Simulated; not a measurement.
# Al2C3: a trial structure relaxed, part 2 of 3

The task: take a trial cell of Al2C3 to zero force and stress.

DFT PBE, scalar-relativistic, plane waves, PAW. The steps go on from the part before.

## 4. Rough relaxation on the coarse mesh

input.yaml

```yaml
crystal:
  lattice:
    - [0.0, 4.23185302, 4.23185302]
    - [4.23185302, 0.0, 4.23185302]
    - [4.23185302, 4.23185302, 0.0]
  atoms:
    - { symbol: Al, position: [0.25, 0.25, 0.25] }
    - { symbol: Al, position: [0.75, 0.75, 0.75] }
    - { symbol: Al, position: [0.5, 0.5, 0.5] }
    - { symbol: Al, position: [0.0, 0.0, 0.0] }
    - { symbol: C, position: [0.78324093, 0.21675907, 0.21675907] }
    - { symbol: C, position: [0.21675907, 0.78324093, 0.78324093] }
    - { symbol: C, position: [0.21675907, 0.78324093, 0.21675907] }
    - { symbol: C, position: [0.78324093, 0.21675907, 0.78324093] }
    - { symbol: C, position: [0.21675907, 0.21675907, 0.78324093] }
    - { symbol: C, position: [0.78324093, 0.78324093, 0.21675907] }
basis:
  ecutwfc: 420
kpoints:
  mp_grid: { grid: [4, 4, 4] }
hamiltonian:
  xc: pbe
scf:
  occupations: { method: gaussian, width: 0.1 }
  lower_state_search: "off"
output:
  forces: true
  stress: true
  eigenvalues: true
relax:
  adjacent_minimum: "off"
  f_tol: 0.04
  max_steps: 70
  cell: { stress_tol: 0.4 }
```

Launch:

```
dft run input.yaml --threads 1 --pin off --max-ram 2048MiB --backend cpu --events-out ev --progress --plain --runs-dir out
```

The log of the run:

```text
Warning: RAYON_NUM_THREADS=1 ignored (pool sized by the plan → 1); use --threads N
Engine: dft, x86_64-unknown-linux-gnu
Pseudopotentials: kind: paw
Pseudopotential: Al, paw, valence charge 3, recommended cutoff 420 eV (normal), Al.paw
Pseudopotential: C, paw, valence charge 4, recommended cutoff 420 eV (normal), C.paw
Functional definition: PBE
  parameter kappa = 0.804
  parameter beta = 0.06672455060314922
  exchange = pbe_x(kappa = kappa, mu = beta*pi^2/3)
  correlation = pbe_c(beta = beta)
Crystal: 10 atoms, lattice volume = 151.573 Å³
Basis set: ecut = 420 eV, 2975 PW (Γ), exchange–correlation on 90×90×90 points (8 copies of the dense FFT grid, shifted against one another)
Bands: 28, of which v1, the nominal top of the filled ones, is band 18 counted from 1 (17 counted from 0)
Symmetry: 48 space group operations
Space group: Fm-3m (ITA 225), of the structure as read, at distance tolerance 5.3e-5 Å
k-points: 8 of 64
Non-local potential: Al, projectors of the file, l = 0: 2, l = 1: 2, l = 2: 1
Non-local potential: C, projectors of the file, l = 0: 2, l = 1: 2, l = 2: 1
PAW form: soft (Blöchl's): semilocal exchange-correlation on the pseudo side does not see the compensation charge
PAW one-centre angular grid: Al, 110 points (default); XC on 64 Gauss nodes
PAW one-centre angular grid: C, 110 points (default); XC on 64 Gauss nodes
Initial density: superposition of atomic densities (neutral atoms: chi_scale 0, normalization atom), corrected by the library's trained network
Initial wavefunctions: pseudopotential atomic-orbital guess
Functional: x = pbe(κ = 0.804, μ = 0.2195149727645171), c = pbe(β = 0.06672455060314922)
SCF iter   1: F=—  HF=-3628.732420 eV  |F-HF|=—  |Δ(HF+E_count)|=         —  Δρ=6.71e-3  dr2=1.01e-1  ethr=1.77e-3  ⟨swp⟩=5.9  Hψ=1003  notcnv=0
preconditioner: auto → Kerker (q_TF=auto, 2.147 Å⁻¹)  [metal: Δε(μ)=0.089 eV  Ē_g=6.725 eV  σ=0.100 eV  W_gap=0.46  n_scr=26 (ndim 8)  ℏωp=18.1 eV  f_vac=0.000  D(μ)=11.08/eV (n_scr^D=112)]
SCF iter   2: F=—  HF=-3628.713481 eV  |F-HF|=—  |Δ(HF+E_count)|=   1.89e-2  Δρ=2.68e-3  dr2=2.48e-2  ethr=2.80e-4  ⟨swp⟩=1.0  Hψ=288  notcnv=0
SCF iter   3: F=—  HF=-3628.708003 eV  |F-HF|=—  |Δ(HF+E_count)|=   5.48e-3  Δρ=1.01e-3  dr2=1.32e-3  ethr=6.89e-5  ⟨swp⟩=2.1  Hψ=341  notcnv=0
SCF iter   4: F=—  HF=-3628.707791 eV  |F-HF|=—  |Δ(HF+E_count)|=   2.12e-4  Δρ=1.52e-4  dr2=4.43e-5  ethr=3.66e-6  ⟨swp⟩=2.6  Hψ=335  notcnv=0
SCF iter   5: F=—  HF=-3628.707845 eV  |F-HF|=—  |Δ(HF+E_count)|=   5.39e-5  Δρ=3.50e-5  dr2=2.48e-6  ethr=1.23e-7  ⟨swp⟩=2.5  Hψ=349  notcnv=0
SCF iter   6: F=-3628.707845 eV  HF=-3628.707845 eV  |F-HF|=5.87e-9  |Δ(HF+E_count)|=   2.43e-7  Δρ=4.37e-6  dr2=3.29e-8  ethr=2.78e-10  ⟨swp⟩=7.1  Hψ=960  notcnv=0
SCF 1 converged in 6 iterations: F = -3628.707845 eV  dr2 = 3.29e-8
relax step   1: F+E_penalty+E_count = -3628.70784524 eV  Δ(F+E_penalty+E_count) = +0.000e0 eV  max|allowed force component| = 3.898e0 eV/Å  Δτ_max = 0.0000 Å  P = -6.785 GPa  Ω = 151.573 Å³  (6 SCF iters, dr2 threshold 1.00e-7 eV, accepted)
Crystal: 10 atoms, lattice volume = 130.455 Å³
Basis set: ecut = 420 eV, 2637 PW (Γ), exchange–correlation on 90×90×90 points (8 copies of the dense FFT grid, shifted against one another)
Initial density: handed on by an earlier stage of this run
Initial wavefunctions: those handed on with the density
iter 1 solved again at ethr=2.88e-3 eV; its pass at ethr=3.10e-3 eV (dr2=1.04e0 eV) is discarded
SCF iter   1: F=—  HF=-3632.767980 eV  |F-HF|=—  |Δ(HF+E_count)|=         —  Δρ=2.59e-2  dr2=1.04e0  ethr=2.88e-3  ⟨swp⟩=1.0  Hψ=1342  notcnv=0
preconditioner: auto → Kerker (q_TF=auto, 2.201 Å⁻¹)  [metal: Δε(μ)=0.078 eV  Ē_g=7.186 eV  σ=0.100 eV  W_gap=0.38  n_scr=14 (ndim 8)  ℏωp=19.5 eV  f_vac=0.000  D(μ)=7.89/eV (n_scr^D=64)]
SCF iter   2: F=—  HF=-3632.573824 eV  |F-HF|=—  |Δ(HF+E_count)|=   1.94e-1  Δρ=1.34e-2  dr2=3.48e-1  ethr=2.88e-3  ⟨swp⟩=1.1  Hψ=225  notcnv=0
SCF iter   3: F=—  HF=-3632.480660 eV  |F-HF|=—  |Δ(HF+E_count)|=   9.32e-2  Δρ=1.92e-3  dr2=9.10e-3  ethr=9.68e-4  ⟨swp⟩=2.4  Hψ=398  notcnv=0  defer=9
SCF iter   4: F=—  HF=-3632.477069 eV  |F-HF|=—  |Δ(HF+E_count)|=   3.59e-3  Δρ=4.06e-4  dr2=3.40e-4  ethr=2.53e-5  ⟨swp⟩=2.0  Hψ=351  notcnv=0  defer=10
SCF iter   5: F=—  HF=-3632.477003 eV  |F-HF|=—  |Δ(HF+E_count)|=   6.56e-5  Δρ=1.03e-4  dr2=1.49e-5  ethr=9.44e-7  ⟨swp⟩=2.0  Hψ=314  notcnv=0  defer=10
SCF iter   6: F=-3632.477000 eV  HF=-3632.477000 eV  |F-HF|=3.27e-7  |Δ(HF+E_count)|=   3.49e-6  Δρ=1.86e-5  dr2=6.36e-7  ethr=2.78e-9  ⟨swp⟩=8.4  Hψ=1110  notcnv=0
SCF 2 converged in 6 iterations: F = -3632.477000 eV  dr2 = 6.36e-7
relax step   2: F+E_penalty+E_count = -3632.47699967 eV  Δ(F+E_penalty+E_count) = -3.769e0 eV  max|allowed force component| = 2.831e0 eV/Å  Δτ_max = 0.1428 Å  P = -5.512 GPa  Ω = 130.455 Å³  energy of the carried Pulay correction = +2.778e-2 eV  (6 SCF iters, dr2 threshold 1.00e-6 eV, accepted)
Crystal: 10 atoms, lattice volume = 117.655 Å³
Basis set: ecut = 420 eV, 2277 PW (Γ), exchange–correlation on 90×90×90 points (8 copies of the dense FFT grid, shifted against one another)
iter 1 solved again at ethr=2.41e-3 eV; its pass at ethr=3.10e-3 eV (dr2=8.67e-1 eV) is discarded
SCF iter   1: F=—  HF=-3634.177992 eV  |F-HF|=—  |Δ(HF+E_count)|=         —  Δρ=2.41e-2  dr2=8.77e-1  ethr=2.41e-3  ⟨swp⟩=1.0  Hψ=1262  notcnv=0
preconditioner: auto → none  [insulator: Δε(μ)=0.132 eV  Ē_g=7.605 eV  σ=0.100 eV  W_gap=0.55  n_scr=14 (ndim 8)  ℏωp=20.5 eV  f_vac=0.000  D(μ)=5.01/eV (n_scr^D=50)  ε∞_Penn≈8.3]
SCF iter   2: F=—  HF=-3633.933457 eV  |F-HF|=—  |Δ(HF+E_count)|=   2.45e-1  Δρ=8.52e-3  dr2=7.15e-2  ethr=2.41e-3  ⟨swp⟩=2.0  Hψ=396  notcnv=0
SCF iter   3: F=—  HF=-3633.915545 eV  |F-HF|=—  |Δ(HF+E_count)|=   1.79e-2  Δρ=3.80e-3  dr2=9.06e-3  ethr=1.99e-4  ⟨swp⟩=2.1  Hψ=361  notcnv=0
SCF iter   4: F=—  HF=-3633.913897 eV  |F-HF|=—  |Δ(HF+E_count)|=   1.65e-3  Δρ=9.49e-4  dr2=3.86e-4  ethr=2.52e-5  ⟨swp⟩=2.5  Hψ=351  notcnv=0
SCF iter   5: F=—  HF=-3633.913963 eV  |F-HF|=—  |Δ(HF+E_count)|=   6.66e-5  Δρ=1.70e-4  dr2=1.41e-5  ethr=1.07e-6  ⟨swp⟩=2.1  Hψ=332  notcnv=0
SCF iter   6: F=-3633.913966 eV  HF=-3633.913966 eV  |F-HF|=8.87e-8  |Δ(HF+E_count)|=   2.67e-6  Δρ=2.70e-5  dr2=3.37e-7  ethr=2.78e-9  ⟨swp⟩=8.2  Hψ=1120  notcnv=0
SCF 3 converged in 6 iterations: F = -3633.913966 eV  dr2 = 3.37e-7
relax step   3: F+E_penalty+E_count = -3633.91396592 eV  Δ(F+E_penalty+E_count) = -1.437e0 eV  max|allowed force component| = 2.235e-1 eV/Å  Δτ_max = 0.1299 Å  P = +1.779 GPa  Ω = 117.655 Å³  energy of the carried Pulay correction = +4.675e-2 eV  (6 SCF iters, dr2 threshold 1.00e-6 eV, accepted)
Crystal: 10 atoms, lattice volume = 119.470 Å³
iter 1 solved again at ethr=3.15e-5 eV; its pass at ethr=3.10e-3 eV (dr2=1.13e-2 eV) is discarded
SCF iter   1: F=—  HF=-3633.929548 eV  |F-HF|=—  |Δ(HF+E_count)|=         —  Δρ=2.48e-3  dr2=1.19e-2  ethr=3.15e-5  ⟨swp⟩=1.0  Hψ=938  notcnv=0
preconditioner: auto → Kerker (q_TF=auto, 2.234 Å⁻¹)  [metal: Δε(μ)=0.076 eV  Ē_g=7.470 eV  σ=0.100 eV  W_gap=0.37  n_scr=14 (ndim 8)  ℏωp=20.4 eV  f_vac=0.000  D(μ)=5.14/eV (n_scr^D=58)]
SCF iter   2: F=—  HF=-3633.926948 eV  |F-HF|=—  |Δ(HF+E_count)|=   2.60e-3  Δρ=1.22e-3  dr2=3.58e-3  ethr=3.15e-5  ⟨swp⟩=1.0  Hψ=224  notcnv=0
SCF iter   3: F=—  HF=-3633.925936 eV  |F-HF|=—  |Δ(HF+E_count)|=   1.01e-3  Δρ=2.35e-4  dr2=9.27e-5  ethr=9.95e-6  ⟨swp⟩=2.4  Hψ=332  notcnv=0
SCF iter   4: F=—  HF=-3633.925940 eV  |F-HF|=—  |Δ(HF+E_count)|=   3.44e-6  Δρ=3.87e-5  dr2=3.85e-6  ethr=2.58e-7  ⟨swp⟩=2.5  Hψ=362  notcnv=0
iter 5 did not close the SCF: its close was put off for the readings that it lacked (scf_convergence_deferred on its scf_iter line)
SCF iter   5: F=-3633.925938 eV  HF=-3633.925938 eV  |F-HF|=4.28e-8  |Δ(HF+E_count)|=   1.28e-6  Δρ=9.08e-6  dr2=9.60e-8  ethr=1.07e-8  ⟨swp⟩=2.0  Hψ=308  notcnv=0
SCF iter   6: F=-3633.925938 eV  HF=-3633.925938 eV  |F-HF|=2.30e-9  |Δ(HF+E_count)|=   1.27e-8  Δρ=1.55e-6  dr2=4.42e-9  ethr=2.67e-10  ⟨swp⟩=1.8  Hψ=693  notcnv=0
SCF 4 converged in 6 iterations: F = -3633.925938 eV  dr2 = 4.42e-9
relax step   4: F+E_penalty+E_count = -3633.92593830 eV  Δ(F+E_penalty+E_count) = -1.197e-2 eV  max|allowed force component| = 9.173e-4 eV/Å  Δτ_max = 0.0086 Å  P = -0.072 GPa  Ω = 119.470 Å³  energy of the carried Pulay correction = +4.395e-2 eV  (6 SCF iters, dr2 threshold 1.00e-6 eV, accepted)
Basis set: ecut = 420 eV, 2277 PW (Γ), exchange–correlation on 80×80×80 points (8 copies of the dense FFT grid, shifted against one another)
Initial wavefunctions: pseudopotential atomic-orbital guess (no wavefunctions were taken with the density)
iter 1 solved again at ethr=1.27e-7 eV; its pass at ethr=3.10e-3 eV (dr2=4.56e-5 eV) is discarded
SCF iter   1: F=—  HF=-3633.909479 eV  |F-HF|=—  |Δ(HF+E_count)|=         —  Δρ=4.48e-4  dr2=3.42e-5  ethr=1.27e-7  ⟨swp⟩=2.9  Hψ=1518  notcnv=0
preconditioner: auto → Kerker (q_TF=auto, 2.234 Å⁻¹)  [metal: Δε(μ)=0.096 eV  Ē_g=7.480 eV  σ=0.100 eV  W_gap=0.46  n_scr=14 (ndim 8)  ℏωp=20.4 eV  f_vac=0.000  D(μ)=5.03/eV (n_scr^D=50)]
SCF iter   2: F=—  HF=-3633.909596 eV  |F-HF|=—  |Δ(HF+E_count)|=   1.18e-4  Δρ=2.36e-4  dr2=8.17e-6  ethr=9.50e-8  ⟨swp⟩=2.0  Hψ=365  notcnv=0
SCF iter   3: F=—  HF=-3633.909636 eV  |F-HF|=—  |Δ(HF+E_count)|=   3.95e-5  Δρ=1.72e-5  dr2=1.02e-7  ethr=2.27e-8  ⟨swp⟩=2.0  Hψ=365  notcnv=0
SCF iter   4: F=—  HF=-3633.909633 eV  |F-HF|=—  |Δ(HF+E_count)|=   2.61e-6  Δρ=1.25e-6  dr2=1.55e-9  ethr=2.83e-10  ⟨swp⟩=2.0  Hψ=359  notcnv=0
iter 5 did not close the SCF: its close was put off for the readings that it lacked (scf_convergence_deferred on its scf_iter line)
SCF iter   5: F=-3633.909633 eV  HF=-3633.909633 eV  |F-HF|=1.14e-10  |Δ(HF+E_count)|=  2.10e-10  Δρ=2.50e-7  dr2=1.76e-10  ethr=4.32e-12  ⟨swp⟩=1.8  Hψ=264  notcnv=0
SCF iter   6: F=-3633.909633 eV  HF=-3633.909633 eV  |F-HF|=4.55e-12  |Δ(HF+E_count)|=  4.55e-11  Δρ=5.04e-8  dr2=6.04e-12  ethr=1.00e-12  ⟨swp⟩=4.1  Hψ=670  notcnv=0
SCF 5 converged in 6 iterations: F = -3633.909633 eV  dr2 = 6.04e-12
relax step   5: F+E_penalty+E_count = -3633.90963293 eV  Δ(F+E_penalty+E_count) = +1.631e-2 eV  max|allowed force component| = 9.458e-4 eV/Å  Δτ_max = 0.0000 Å  P = -0.313 GPa  Ω = 119.470 Å³  stress off target by 3.13e-1 GPa  SCF on the basis re-selected at this cell (its energy is not comparable with the rows above)  (6 SCF iters)
basis re-selected at this cell: Δ(F+E_penalty+E_count) = +1.631e-2 eV, ΔP = -0.242 GPa vs the last step (what re-selecting the basis moved, of the pressure what is left beyond the Pulay correction that the steps carried, after the strain that the cell walked since its last selection, with what the two solves' SCF thresholds leave and, on support functions, any second-order correction that the steps lacked; it is no measure of the basis error at this ecutwfc). The dense FFT grid was sized anew with the basis: this SCF ran on 40×40×40 points, the steps before it on 45×45×45, so part of this shift can come from that change (see relax.cell in the input reference). This SCF's stress stands 3.13e-1 GPa from its target on what of the cell is left free (relax.cell.stress_tol is 4.00e-1 GPa) and its largest allowed force component is 9.46e-4 eV/Å (relax.f_tol is 4.00e-2 eV/Å): within both
SCF converged after 6 iterations
Free energy (F): -3633.909633 eV
Harris-Foulkes:  -3633.909633 eV  (|F-HF|=4.55e-12)
Internal energy: -3633.884489 eV  (E = F + TS)
E sigma→0 (E₀):  -3633.897061 eV
Entropy (-TS):   -0.025144 eV (-2.514 meV/atom)
Fermi energy:    6.800210 eV
--- Per-component energies (eV) ---
  E_band       = 52.986169
  E_kinetic    = 579.627511
  E_local      = -570.098760  (includes V_loc(G=0)·N_el)
  E_nonlocal   = 210.569671
  E_hartree    = 167.209016
  E_xc         = -435.803621
  E_vxc        = -457.547379  (∫ρ·V_xc dr)
  E_paw        = -2456.476789  (= ΣΔE_a)
  E_vpaw       = -43.982884  (= ΣTr[D̂ρ^β])
  E_aug_tail   = 0.000012  (compensation charges beyond the density's cutoff)
  E_ewald      = -1128.911528
  E_smearing   = -0.025144  (= −TS)
  E_closure    = -0.000000  (closes the sum)
  Σ components = -3633.909633   (vs F -3633.909633, Δ=0.00e0)
--- Forces (eV/Å), atoms counted from 1 ---
  atom   1  Al     0.00000000     0.00000000     0.00000000
  atom   2  Al    -0.00000000    -0.00000000    -0.00000000
  atom   3  Al     0.00000000    -0.00000000     0.00000000
  atom   4  Al     0.00000000     0.00000000    -0.00000000
  atom   5  C      0.00094579     0.00000000     0.00000000
  atom   6  C     -0.00094579    -0.00000000    -0.00000000
  atom   7  C      0.00000000     0.00094579     0.00000000
  atom   8  C     -0.00000000    -0.00094579    -0.00000000
  atom   9  C      0.00000000     0.00000000     0.00094579
  atom  10  C     -0.00000000    -0.00000000    -0.00094579
  max |Σ_I F_I| component: 6.51e-19 eV/Å
--- Stress (GPa, compression-positive) ---
       -0.313397       0.000000       0.000000
        0.000000      -0.313397       0.000000
        0.000000       0.000000      -0.313397
  P = ⅓ Tr σ = -0.3134 GPa (-3.134 kbar)
--- Band table (eV; the first three rows and the last of 8) ---
  k-point 0: bands = ["-6.9407", "-2.9935", "-2.9935", "-2.9935", "-1.2189", "-1.2189", "-0.7543", "1.9566", "1.9566", "1.9566", "2.0110", "2.0110", "2.0110", "4.4609", "5.3405", "7.4322", "7.4322", "7.5899", "7.5899", "7.5899", "7.8552", "7.8552", "7.8552", "9.6544", "9.6544", "9.6544", "14.4936", "14.4936"]
  k-point 1: bands = ["-6.5903", "-4.0992", "-2.8841", "-2.8841", "-1.7572", "-1.7572", "0.0765", "1.3585", "2.0745", "2.5581", "2.5581", "2.9113", "2.9113", "5.5272", "6.0047", "6.4464", "6.4464", "6.8554", "6.8554", "7.6375", "7.8392", "7.9647", "7.9647", "9.1087", "9.1087", "9.2818", "13.0338", "13.4249"]
  k-point 2: bands = ["-5.5822", "-5.5819", "-2.4822", "-2.4822", "-2.4819", "-2.4819", "0.6414", "0.6414", "3.6612", "3.6612", "3.8303", "3.8303", "3.8305", "3.8305", "5.4074", "5.4074", "5.4075", "5.4075", "8.4129", "8.4129", "8.4129", "8.4129", "8.5021", "8.5022", "8.6361", "8.6362", "10.9455", "10.9455"]
  k-point 7: bands = ["-5.1437", "-5.1433", "-3.9114", "-3.9114", "-1.9824", "-1.9823", "1.9567", "1.9567", "2.7730", "2.7730", "3.3439", "3.3439", "5.2932", "5.2932", "5.5451", "5.5455", "5.8171", "5.8171", "7.0234", "7.0234", "7.2160", "7.2160", "8.3586", "8.3586", "9.6590", "9.6590", "11.9456", "11.9456"]
--- Relaxed structure (4 steps of the walk, 4 accepted, 1 SCFs on fresh bases) ---
  F+E_penalty+E_count = -3633.90963293 eV   max|allowed force component| = 9.458e-4 eV/Å   (the final SCF, on the basis selected at the relaxed cell)
  cell:  # Å, volume = 119.4697 Å³
    - [1.0445513551824362e-33, 3.909092313630303, 3.909092313630303]
    - [3.909092313630303, 5.668600502207941e-34, 3.909092313630303]
    - [3.909092313630303, 3.909092313630303, 4.1399897767276665e-34]
  atoms:
    - { symbol: Al, position: [0.25, 0.25, 0.25] }
    - { symbol: Al, position: [0.7500000000000001, 0.7500000000000001, 0.7500000000000001] }
    - { symbol: Al, position: [0.5, 0.5, 0.5] }
    - { symbol: Al, position: [6.558728643091887e-19, 1.3117457286183786e-18, -6.558728643091891e-19] }
    - { symbol: C, position: [0.7500044691666903, 0.24999553083330972, 0.24999553083330972] }
    - { symbol: C, position: [0.2499955308333096, 0.7500044691666904, 0.7500044691666905] }
    - { symbol: C, position: [0.24999553083330972, 0.7500044691666903, 0.24999553083330972] }
    - { symbol: C, position: [0.7500044691666904, 0.2499955308333096, 0.7500044691666905] }
    - { symbol: C, position: [0.2499955308333097, 0.2499955308333097, 0.7500044691666903] }
    - { symbol: C, position: [0.7500044691666904, 0.7500044691666904, 0.2499955308333096] }
```

Wall time 9.6 s (1 thread of Intel Xeon Platinum 8488C (Sapphire Rapids), shared host); peak memory 0.43 GiB.

The steps of the relaxation:

```
step  E - E(step 1) (eV/cell)  largest force component (eV/Å)  pressure (GPa)  volume (Å³)
   1                   0.0000                          3.8978           -6.79       151.57
   2                  -3.7692                          2.8315           -5.51       130.45
   3                  -5.2061                          0.2235            1.78       117.66
   4                  -5.2181                          0.0009           -0.07       119.47
   5                  -5.2018                          0.0009           -0.31       119.47
```

Step 1 is the start. Step 5 repeats the geometry before it on a plane-wave basis chosen anew for that cell, so its energy need not be comparable with the rows above.

Lengths and angles in the start's conventional setting:

|  | before | after | change |
| --- | --- | --- | --- |
| a (Å) | 8.464 | 7.818 | -7.6 % |
| b (Å) | 8.464 | 7.818 | -7.6 % |
| c (Å) | 8.464 | 7.818 | -7.6 % |
| volume (Å³/atom) | 15.16 | 11.95 | -21.2 % |
| shortest distance (Å) | 1.835 | 1.955 | +6.5 % |
| space group (0.01 Å) | Fm-3m | Pm-3m | changed |

## 5. Spin check on a coarse mesh

input.yaml

```yaml
crystal:
  lattice:
    - [3.9090923136, 0.0, 0.0]
    - [0.0, 3.9090923136, 0.0]
    - [0.0, 0.0, 3.9090923136]
  atoms:
    - { symbol: Al, position: [0.5, 0.5, 0.5] }
    - { symbol: Al, position: [0.0, 0.0, 0.0] }
    - { symbol: C, position: [0.5, 0.0, 0.0], spin: 1.0 }
    - { symbol: C, position: [0.0, 0.5, 0.0], spin: 1.0 }
    - { symbol: C, position: [0.0, 0.0, 0.5], spin: 1.0 }
basis:
  ecutwfc: 420
kpoints:
  mp_grid: { grid: [4, 4, 4] }
hamiltonian:
  xc: pbe
scf:
  occupations: { method: gaussian, width: 0.1 }
  lower_state_search: "off"
output:
  forces: true
  stress: true
  eigenvalues: true
  populations: true
magnetization:
  spin_polarized: true
```

Launch:

```
dft run input.yaml --threads 1 --pin off --max-ram 2048MiB --backend cpu --events-out ev --progress --plain --runs-dir out
```

The log of the run, shortened:

```text
[...]
SCF converged after 21 iterations
Magnetization: 0.0001 μB (9.0000 up, 9.0000 down)
Absolute magnetization: 0.0001 μB (∫|ρ↑−ρ↓|, with the PAW one-centre terms)
Spin contamination: 0.0000 ħ² per cell (⟨S²⟩ above its minimum at these occupations)
[...]
  k-point 0 ↑: bands = ["-6.9469", "-1.2252", "-1.2252", "1.9484", "1.9484", "1.9484", "5.3444", "7.5881", "7.5881", "7.5881", "7.8481", "7.8481", "7.8481", "14.5018", "14.5018", "15.1959"]
[...]
--- Löwdin populations: 5 sites ---
  site symbol       q [e]    m [muB]
     0     Al      2.1591    -0.0000
     1     Al      2.2114     0.0000
     2      C      4.4904     0.0000
     3      C      4.4904     0.0000
     4      C      4.4904     0.0000
  spilling = 0.008795 (of n_electrons = 18.000000)
```

It took 2.7 s on 1 thread of Intel Xeon Platinum 8488C (Sapphire Rapids), shared host; peak memory 0.34 GiB.

Per atom:

| atom | Löwdin electrons |
| --- | --- |
| Al1 | 2.16 |
| Al2 | 2.21 |
| C3 | 4.49 |
| C4 | 4.49 |
| C5 | 4.49 |

The Löwdin counts miss 0.16 of the 18 electrons, which the atomic orbitals do not span, so they are no charges.

The largest site moment that stays is 0.00 μB and the cell's total 0.00 μB. The workflow keeps spin only above 0.25 μB on a site, so the next run goes without spin.

[end of part 2 of 3]
